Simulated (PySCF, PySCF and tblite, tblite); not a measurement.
# C6H6F2: conformers and averaged spectra, part 2 of 3

PySCF and tblite. Atoms count from 0.

### 6 Shieldings, conformer 3: PBE0/pcSseg-1

The job: settings as JSON, then the geometry in Å.

```
{"job": {"xc": "PBE0", "basis": "pcSseg-1", "kind": "nmr", "pop": false}, "charge": 0, "multiplicity": 1}
F      2.894703    -1.837055     0.030224
C      2.826710    -0.470365     0.058064
C      1.672547     0.142080     0.040412
C      0.831406     1.324395     0.036584
C      0.218266     0.152705    -0.001910
C     -1.000272    -0.659430    -0.043046
C     -2.263285     0.193248    -0.120460
F     -2.432085     0.901700     1.042784
H      3.802213    -0.016430     0.093711
H      0.800472     2.385145     0.063346
H     -1.033106    -1.283848     0.855738
H     -0.960744    -1.329217    -0.906427
H     -3.154806    -0.430746    -0.240647
H     -2.202698     0.927344    -0.930538
```

What it wrote:

```text
coarse grid: 12408 points
cycle   1  E = -431.1641017263  dE =  1.291e+00  |g| = 6.013e-01  |ddm| = 3.500e+00
cycle   2  E = -431.1321364496  dE =  3.197e-02  |g| = 8.079e-01  |ddm| = 1.343e+00
cycle   3  E = -431.2276658122  dE = -9.553e-02  |g| = 6.730e-02  |ddm| = 7.586e-01
cycle   4  E = -431.2284175376  dE = -7.517e-04  |g| = 2.910e-02  |ddm| = 7.917e-02
cycle   5  E = -431.2286011235  dE = -1.836e-04  |g| = 1.030e-02  |ddm| = 3.482e-02
cycle   6  E = -431.2286229655  dE = -2.184e-05  |g| = 3.775e-03  |ddm| = 1.171e-02
cycle   7  E = -431.2286259928  dE = -3.027e-06  |g| = 9.101e-04  |ddm| = 3.582e-03
final grid: 122688 points
cycle   8  E = -431.2901749184  dE = -3.963e-05  |g| = 7.517e-03  |ddm| = 4.553e-02
cycle   9  E = -431.2901696096  dE =  5.309e-06  |g| = 9.743e-03  |ddm| = 1.500e-02
cycle  10  E = -431.2901875284  dE = -1.792e-05  |g| = 1.252e-03  |ddm| = 8.093e-03
cycle  11  E = -431.2901877968  dE = -2.685e-07  |g| = 1.866e-04  |ddm| = 1.289e-03
cycle  12  E = -431.2901878006  dE = -3.799e-09  |g| = 1.179e-04  |ddm| = 2.431e-04
cycle  13  E = -431.2901878039  dE = -3.232e-09  |g| = 2.137e-05  |ddm| = 1.340e-04
cycle  14  E = -431.2901878040  dE = -9.197e-11  |g| = 6.895e-06  |ddm| = 3.020e-05
converged SCF energy = -431.2901878040

GIAO shielding tensors (ppm)
atom      isotropic    diamagn.    paramagn.     s11        s22        s33       span
  0 F      368.334     474.694    -106.360    341.558    362.289    401.156     59.598
  1 C       59.860     247.545    -187.685     13.724     78.666     87.189     73.464
  2 C       81.049     259.763    -178.715    -21.283     53.270    211.158    232.441
  3 C       64.952     252.924    -187.972    -56.547     67.077    184.327    240.874
  4 C       39.028     253.388    -214.360    -84.204     26.735    174.554    258.758
  5 C      154.497     245.522     -91.025    136.923    160.704    165.864     28.941
  6 C      102.806     240.006    -137.200     68.434     84.553    155.432     86.997
  7 F      415.580     473.900     -58.319    372.209    413.701    460.831     88.621
  8 H       24.909      28.467      -3.558     21.350     25.494     27.882      6.533
  9 H       24.256      33.263      -9.007     21.284     24.263     27.220      5.936
 10 H       28.287      28.353      -0.066     24.336     27.233     33.291      8.955
 11 H       28.910      28.802       0.108     24.499     27.474     34.757     10.257
 12 H       26.597      26.449       0.148     22.092     26.716     30.983      8.891
 13 H       26.614      28.202      -1.587     23.073     26.501     30.269      7.196
```

Run time: 17 s. Hardware: 1 thread of Arm Neoverse V1, shared host; peak memory 0.71 GiB.

This run: HOMO -5.85 eV, LUMO -0.46 eV; dipole 2.88 D.

### 7 Shieldings, conformer 4: PBE0/pcSseg-1

The job: settings as JSON, then the geometry in Å.

```
{"job": {"xc": "PBE0", "basis": "pcSseg-1", "kind": "nmr", "pop": false}, "charge": 0, "multiplicity": 1}
F      3.224575    -0.084226    -1.230978
C      2.870791    -0.076622     0.089238
C      1.614091    -0.043517     0.446000
C      0.547052    -0.016870     1.429379
C      0.187937    -0.005149     0.155279
C     -0.831254     0.024097    -0.892052
C     -2.241139     0.059484    -0.309040
F     -3.163778     0.087486    -1.323229
H      3.728109    -0.100160     0.740049
H      0.302556    -0.012043     2.462404
H     -0.716507    -0.857223    -1.531660
H     -0.669758     0.900469    -1.528438
H     -2.403312     0.958617     0.294574
H     -2.450041    -0.834814     0.287309
```

What it wrote:

```text
coarse grid: 12408 points
cycle   1  E = -431.1641622917  dE =  1.293e+00  |g| = 5.991e-01  |ddm| = 3.493e+00
cycle   2  E = -431.1302354868  dE =  3.393e-02  |g| = 8.107e-01  |ddm| = 1.532e+00
cycle   3  E = -431.2271848372  dE = -9.695e-02  |g| = 7.110e-02  |ddm| = 8.940e-01
cycle   4  E = -431.2280083754  dE = -8.235e-04  |g| = 3.219e-02  |ddm| = 8.959e-02
cycle   5  E = -431.2282348775  dE = -2.265e-04  |g| = 1.218e-02  |ddm| = 4.198e-02
cycle   6  E = -431.2282681167  dE = -3.324e-05  |g| = 3.403e-03  |ddm| = 1.278e-02
cycle   7  E = -431.2282704858  dE = -2.369e-06  |g| = 8.914e-04  |ddm| = 3.253e-03
final grid: 122688 points
cycle   8  E = -431.2898575043  dE = -3.920e-05  |g| = 7.802e-03  |ddm| = 3.172e-02
cycle   9  E = -431.2898517820  dE =  5.722e-06  |g| = 1.009e-02  |ddm| = 1.531e-02
cycle  10  E = -431.2898711561  dE = -1.937e-05  |g| = 1.359e-03  |ddm| = 9.201e-03
cycle  11  E = -431.2898714722  dE = -3.161e-07  |g| = 1.988e-04  |ddm| = 1.457e-03
cycle  12  E = -431.2898714766  dE = -4.337e-09  |g| = 1.346e-04  |ddm| = 2.988e-04
cycle  13  E = -431.2898714809  dE = -4.351e-09  |g| = 1.956e-05  |ddm| = 1.451e-04
cycle  14  E = -431.2898714810  dE = -7.867e-11  |g| = 6.987e-06  |ddm| = 2.607e-05
converged SCF energy = -431.2898714810

GIAO shielding tensors (ppm)
atom      isotropic    diamagn.    paramagn.     s11        s22        s33       span
  0 F      366.855     474.420    -107.565    337.744    359.174    403.647     65.902
  1 C       59.542     247.526    -187.983     12.956     79.101     86.571     73.615
  2 C       83.154     259.934    -176.780    -18.966     53.436    214.991    233.957
  3 C       65.729     253.298    -187.568    -55.779     67.635    185.333    241.112
  4 C       41.914     254.941    -213.027    -84.538     28.894    181.385    265.923
  5 C      155.419     243.640     -88.221    144.385    148.745    173.127     28.742
  6 C      103.001     244.177    -141.176     63.272     81.771    163.961    100.689
  7 F      421.773     467.525     -45.752    395.784    402.847    466.688     70.903
  8 H       24.920      28.483      -3.562     21.346     25.540     27.875      6.529
  9 H       24.462      33.406      -8.944     21.519     24.552     27.314      5.795
 10 H       28.336      28.159       0.177     24.356     27.531     33.123      8.767
 11 H       28.337      28.153       0.184     24.358     27.529     33.126      8.768
 12 H       26.588      28.723      -2.135     22.100     27.847     29.818      7.718
 13 H       26.589      28.724      -2.135     22.106     27.851     29.810      7.704
```

Run time: 17 s. Hardware: 1 thread of Arm Neoverse V1, shared host; peak memory 0.75 GiB.

In short: HOMO -5.98 eV, LUMO -0.59 eV; dipole 3.14 D.

### 8 Couplings, conformer 1: B3LYP/pcJ-1+6-31G*

The job: settings as JSON, then the geometry in Å.

```
{"job": {"xc": "B3LYP", "basis": {"default": "6-31G*", "H": "pcJ-1", "F": "pcJ-1"}, "nuclei": ["H", "F", "P", "Si", "B"], "kind": "j"}, "charge": 0, "multiplicity": 1}
F      2.015233    -1.691000     0.545988
C      2.348460    -0.434902     0.113629
C      1.415763     0.416357    -0.222232
C      0.931684     1.700314    -0.692478
C      0.019034     0.787193    -0.400196
C     -1.365789     0.327465    -0.291786
C     -1.459663    -0.914296     0.593761
F     -2.755085    -1.367217     0.612989
H      3.413127    -0.279523     0.096556
H      1.195258     2.671145    -1.031405
H     -1.738781     0.077992    -1.291466
H     -2.000879     1.124676     0.105999
H     -1.182782    -0.691481     1.628985
H     -0.836258    -1.727195     0.209488
```

What it wrote:

```text
coarse grid: 12408 points
cycle   1  E = -431.7667399213  dE =  1.230e+00  |g| = 6.460e-01  |ddm| = 3.550e+00
cycle   2  E = -431.7201079235  dE =  4.663e-02  |g| = 9.129e-01  |ddm| = 1.173e+00
cycle   3  E = -431.8372888922  dE = -1.172e-01  |g| = 8.812e-02  |ddm| = 6.826e-01
cycle   4  E = -431.8386253355  dE = -1.336e-03  |g| = 4.029e-02  |ddm| = 1.161e-01
cycle   5  E = -431.8389769986  dE = -3.517e-04  |g| = 1.507e-02  |ddm| = 5.113e-02
cycle   6  E = -431.8390284195  dE = -5.142e-05  |g| = 4.312e-03  |ddm| = 1.566e-02
cycle   7  E = -431.8390322496  dE = -3.830e-06  |g| = 1.487e-03  |ddm| = 4.449e-03
final grid: 122688 points
cycle   8  E = -431.8105828442  dE = -9.441e-05  |g| = 8.453e-03  |ddm| = 2.532e-02
cycle   9  E = -431.8105678804  dE =  1.496e-05  |g| = 1.278e-02  |ddm| = 1.540e-02
cycle  10  E = -431.8105964751  dE = -2.859e-05  |g| = 1.308e-03  |ddm| = 9.627e-03
cycle  11  E = -431.8105968114  dE = -3.363e-07  |g| = 4.090e-04  |ddm| = 1.426e-03
cycle  12  E = -431.8105968407  dE = -2.931e-08  |g| = 2.256e-04  |ddm| = 5.846e-04
cycle  13  E = -431.8105968525  dE = -1.174e-08  |g| = 3.236e-05  |ddm| = 2.133e-04
cycle  14  E = -431.8105968527  dE = -2.022e-10  |g| = 1.487e-05  |ddm| = 4.046e-05
converged SCF energy = -431.8105968527

Indirect spin-spin couplings (Hz)
  i      j    bonds     total        FC       PSO       DSO        SD
  0 F    7 F    6     -0.191     0.906    -1.152    -0.312     0.368
  0 F    8 H    2     97.837    89.572    12.056    -1.643    -2.147
  0 F    9 H    4      4.865     6.645    -0.531    -1.373     0.124
  0 F   11 H    5      1.834     2.314     0.494    -0.843    -0.132
  0 F   13 H    6      1.731     1.527    -1.635     1.570     0.269
  7 F    8 H    6     -0.222    -0.035     0.712    -0.924     0.026
  7 F   10 H    3      8.628     7.534     1.665    -0.082    -0.489
  7 F   11 H    3      4.760     3.604     1.772    -0.230    -0.386
  7 F   12 H    2     52.373    46.976    10.086    -1.213    -3.477
  7 F   13 H    2     51.548    46.615     9.620    -1.175    -3.512
  8 H    9 H    4      1.802     2.076     0.495    -0.769         -
  8 H   10 H    5     -0.560    -0.151     0.722    -1.132         -
  8 H   12 H    6     -0.299    -0.032     0.530    -0.797         -
  8 H   13 H    6     -0.317    -0.040     0.619    -0.896         -
  9 H   10 H    4     -4.707    -4.351     0.667    -1.024         -
  9 H   11 H    4     -1.516    -1.255     0.424    -0.685         -
  9 H   12 H    5     -0.293     0.058     0.609    -0.960         -
  9 H   13 H    5     -0.363     0.077     0.739    -1.179         -
 10 H   11 H    2    -20.595   -20.349     1.714    -1.959         -
 10 H   12 H    3     13.028    13.947     1.825    -2.744         -
 10 H   13 H    3      5.191     5.232     0.164    -0.205         -
 11 H   12 H    3      5.838     5.884     0.151    -0.196         -
 11 H   13 H    3     12.828    13.742     1.798    -2.712         -
 12 H   13 H    2     -9.958    -9.412     1.386    -1.933         -
```

It took 33 s on 1 thread of Arm Neoverse V1, shared host; peak memory 0.88 GiB.

This run: HOMO -5.52 eV, LUMO -0.62 eV; dipole 3.56 D.

### 9 Couplings, conformer 2: B3LYP/pcJ-1+6-31G*

The job: settings as JSON, then the geometry in Å.

```
{"job": {"xc": "B3LYP", "basis": {"default": "6-31G*", "H": "pcJ-1", "F": "pcJ-1"}, "nuclei": ["H", "F", "P", "Si", "B"], "kind": "j"}, "charge": 0, "multiplicity": 1}
F      1.801508    -2.110614     0.032823
C      2.282410    -0.828581     0.095518
C      1.477877     0.186420    -0.077077
C      1.162822     1.600434    -0.163434
C      0.161659     0.752702    -0.331586
C     -1.247791     0.422683    -0.561182
C     -1.725409    -0.624156     0.447233
F     -1.860138    -0.051002     1.687298
H      3.339879    -0.801408     0.292655
H      1.539194     2.591895    -0.115375
H     -1.351263    -0.001814    -1.563803
H     -1.869173     1.318547    -0.487657
H     -1.001885    -1.439187     0.546949
H     -2.710368    -1.016390     0.175472
```

What it wrote:

```text
coarse grid: 12408 points
cycle   1  E = -431.7646405071  dE =  1.229e+00  |g| = 6.523e-01  |ddm| = 3.551e+00
cycle   2  E = -431.7160779989  dE =  4.856e-02  |g| = 9.260e-01  |ddm| = 1.104e+00
cycle   3  E = -431.8374216706  dE = -1.213e-01  |g| = 8.313e-02  |ddm| = 6.236e-01
cycle   4  E = -431.8386356773  dE = -1.214e-03  |g| = 3.578e-02  |ddm| = 1.047e-01
cycle   5  E = -431.8389119693  dE = -2.763e-04  |g| = 1.207e-02  |ddm| = 4.252e-02
cycle   6  E = -431.8389419251  dE = -2.996e-05  |g| = 4.566e-03  |ddm| = 1.368e-02
cycle   7  E = -431.8389464294  dE = -4.504e-06  |g| = 1.277e-03  |ddm| = 4.545e-03
final grid: 122688 points
cycle   8  E = -431.8106066436  dE = -9.537e-05  |g| = 7.856e-03  |ddm| = 2.651e-02
cycle   9  E = -431.8105958437  dE =  1.080e-05  |g| = 1.140e-02  |ddm| = 1.344e-02
cycle  10  E = -431.8106186513  dE = -2.281e-05  |g| = 1.227e-03  |ddm| = 7.793e-03
cycle  11  E = -431.8106189256  dE = -2.744e-07  |g| = 3.514e-04  |ddm| = 1.270e-03
cycle  12  E = -431.8106189430  dE = -1.741e-08  |g| = 2.316e-04  |ddm| = 5.193e-04
cycle  13  E = -431.8106189558  dE = -1.274e-08  |g| = 2.627e-05  |ddm| = 2.202e-04
cycle  14  E = -431.8106189559  dE = -1.409e-10  |g| = 1.087e-05  |ddm| = 3.311e-05
converged SCF energy = -431.8106189559

Indirect spin-spin couplings (Hz)
  i      j    bonds     total        FC       PSO       DSO        SD
  0 F    7 F    6      0.522     0.129     0.528    -0.167     0.032
  0 F    8 H    2     97.939    89.722    12.014    -1.637    -2.160
  0 F    9 H    4      4.936     6.716    -0.538    -1.369     0.127
  0 F   10 H    5      0.187     0.235     0.062     0.013    -0.123
  0 F   11 H    5      2.202     2.719     0.542    -0.948    -0.111
  0 F   12 H    6      1.326     0.987    -1.535     1.625     0.249
  0 F   13 H    6      0.267     0.329     0.259    -0.365     0.044
  7 F    8 H    6     -0.187    -0.002     0.556    -0.711    -0.029
  7 F    9 H    5     -0.231     0.053     0.377    -0.606    -0.055
  7 F   10 H    3     39.917    41.806     0.284    -1.977    -0.196
  7 F   11 H    3     16.587    15.029     1.976     0.052    -0.470
  7 F   12 H    2     51.994    47.148     9.430    -1.052    -3.532
  7 F   13 H    2     52.719    47.579     9.886    -1.226    -3.520
  8 H    9 H    4      1.768     2.042     0.487    -0.761         -
  8 H   10 H    5     -0.613    -0.213     0.693    -1.093         -
  8 H   11 H    5      0.479     0.915     0.836    -1.272         -
  8 H   12 H    6     -0.282    -0.022     0.486    -0.746         -
  8 H   13 H    6     -0.355    -0.000     0.793    -1.148         -
  9 H   10 H    4     -4.361    -3.878     0.913    -1.396         -
  9 H   11 H    4      0.622     0.849     0.309    -0.537         -
  9 H   12 H    5     -0.368     0.077     0.748    -1.193         -
  9 H   13 H    5     -0.510    -0.107     0.890    -1.293         -
 10 H   11 H    2    -16.862   -16.514     1.838    -2.186         -
 10 H   12 H    3      0.713     0.823     0.375    -0.486         -
 10 H   13 H    3      4.304     4.253     0.029     0.022         -
 11 H   12 H    3     11.123    12.024     1.804    -2.706         -
 11 H   13 H    3      2.222     2.400     0.410    -0.588         -
 12 H   13 H    2     -9.710    -9.077     1.527    -2.160         -
```

Run time: 33 s. Hardware: 1 thread of Arm Neoverse V1, shared host; peak memory 0.88 GiB.

Key values: HOMO -5.43 eV, LUMO -0.47 eV; dipole 3.22 D.

### 10 Couplings, conformer 3: B3LYP/pcJ-1+6-31G*

The job: settings as JSON, then the geometry in Å.

```
{"job": {"xc": "B3LYP", "basis": {"default": "6-31G*", "H": "pcJ-1", "F": "pcJ-1"}, "nuclei": ["H", "F", "P", "Si", "B"], "kind": "j"}, "charge": 0, "multiplicity": 1}
F      2.894703    -1.837055     0.030224
C      2.826710    -0.470365     0.058064
C      1.672547     0.142080     0.040412
C      0.831406     1.324395     0.036584
C      0.218266     0.152705    -0.001910
C     -1.000272    -0.659430    -0.043046
C     -2.263285     0.193248    -0.120460
F     -2.432085     0.901700     1.042784
H      3.802213    -0.016430     0.093711
H      0.800472     2.385145     0.063346
H     -1.033106    -1.283848     0.855738
H     -0.960744    -1.329217    -0.906427
H     -3.154806    -0.430746    -0.240647
H     -2.202698     0.927344    -0.930538
```

What it wrote:

```text
coarse grid: 12408 points
cycle   1  E = -431.7633996177  dE =  1.232e+00  |g| = 6.538e-01  |ddm| = 3.562e+00
cycle   2  E = -431.7159043570  dE =  4.750e-02  |g| = 9.246e-01  |ddm| = 1.122e+00
cycle   3  E = -431.8365187357  dE = -1.206e-01  |g| = 8.378e-02  |ddm| = 6.346e-01
cycle   4  E = -431.8377937963  dE = -1.275e-03  |g| = 3.373e-02  |ddm| = 1.015e-01
cycle   5  E = -431.8380400072  dE = -2.462e-04  |g| = 1.107e-02  |ddm| = 3.975e-02
cycle   6  E = -431.8380651503  dE = -2.514e-05  |g| = 4.468e-03  |ddm| = 1.320e-02
cycle   7  E = -431.8380695081  dE = -4.358e-06  |g| = 1.167e-03  |ddm| = 4.469e-03
final grid: 122688 points
cycle   8  E = -431.8101404802  dE = -9.671e-05  |g| = 7.483e-03  |ddm| = 2.920e-02
cycle   9  E = -431.8101313315  dE =  9.149e-06  |g| = 1.076e-02  |ddm| = 1.264e-02
cycle  10  E = -431.8101513563  dE = -2.002e-05  |g| = 1.149e-03  |ddm| = 7.315e-03
cycle  11  E = -431.8101515939  dE = -2.376e-07  |g| = 3.351e-04  |ddm| = 1.235e-03
cycle  12  E = -431.8101516093  dE = -1.542e-08  |g| = 2.210e-04  |ddm| = 4.850e-04
cycle  13  E = -431.8101516211  dE = -1.182e-08  |g| = 2.469e-05  |ddm| = 2.150e-04
cycle  14  E = -431.8101516212  dE = -1.162e-10  |g| = 1.017e-05  |ddm| = 3.239e-05
converged SCF energy = -431.8101516212

Indirect spin-spin couplings (Hz)
  i      j    bonds     total        FC       PSO       DSO        SD
  0 F    8 H    2     95.212    87.199    11.899    -1.695    -2.191
  0 F    9 H    4      4.189     6.026    -0.597    -1.363     0.123
  0 F   10 H    5      0.252     0.115     0.060     0.191    -0.114
  0 F   11 H    5      0.315     0.144     0.031     0.225    -0.085
  0 F   12 H    6      0.355     0.600     0.286    -0.492    -0.038
  0 F   13 H    6     -0.309    -0.020     0.308    -0.521    -0.076
  7 F    8 H    6     -0.181    -0.022     0.476    -0.644     0.009
  7 F    9 H    5      0.155     0.163    -0.060     0.049     0.003
  7 F   10 H    3     13.569    11.935     2.079    -0.031    -0.416
  7 F   11 H    3     39.098    40.900     0.382    -2.010    -0.174
  7 F   12 H    2     51.997    46.705    10.070    -1.266    -3.512
  7 F   13 H    2     53.591    48.128    10.124    -1.170    -3.491
  8 H    9 H    4      1.797     2.061     0.467    -0.730         -
  8 H   10 H    5     -0.490    -0.110     0.642    -1.021         -
  8 H   11 H    5     -0.396    -0.014     0.661    -1.043         -
  8 H   13 H    6     -0.268    -0.020     0.461    -0.709         -
  9 H   10 H    4     -3.588    -3.051     0.989    -1.526         -
  9 H   11 H    4     -3.350    -2.789     1.021    -1.582         -
  9 H   12 H    5     -0.281     0.096     0.882    -1.259         -
 10 H   11 H    2    -22.426   -22.168     1.750    -2.008         -
 10 H   12 H    3      3.483     3.612     0.322    -0.451         -
 10 H   13 H    3     12.188    13.114     1.856    -2.782         -
 11 H   12 H    3      2.673     2.678     0.126    -0.131         -
 11 H   13 H    3      0.741     0.883     0.418    -0.560         -
 12 H   13 H    2     -9.616    -8.953     1.615    -2.278         -
```

It took 33 s on 1 thread of Arm Neoverse V1, shared host; peak memory 0.91 GiB.

Key values: HOMO -5.38 eV, LUMO -0.36 eV; dipole 2.92 D.

(Part 2 of 3 ends here.)
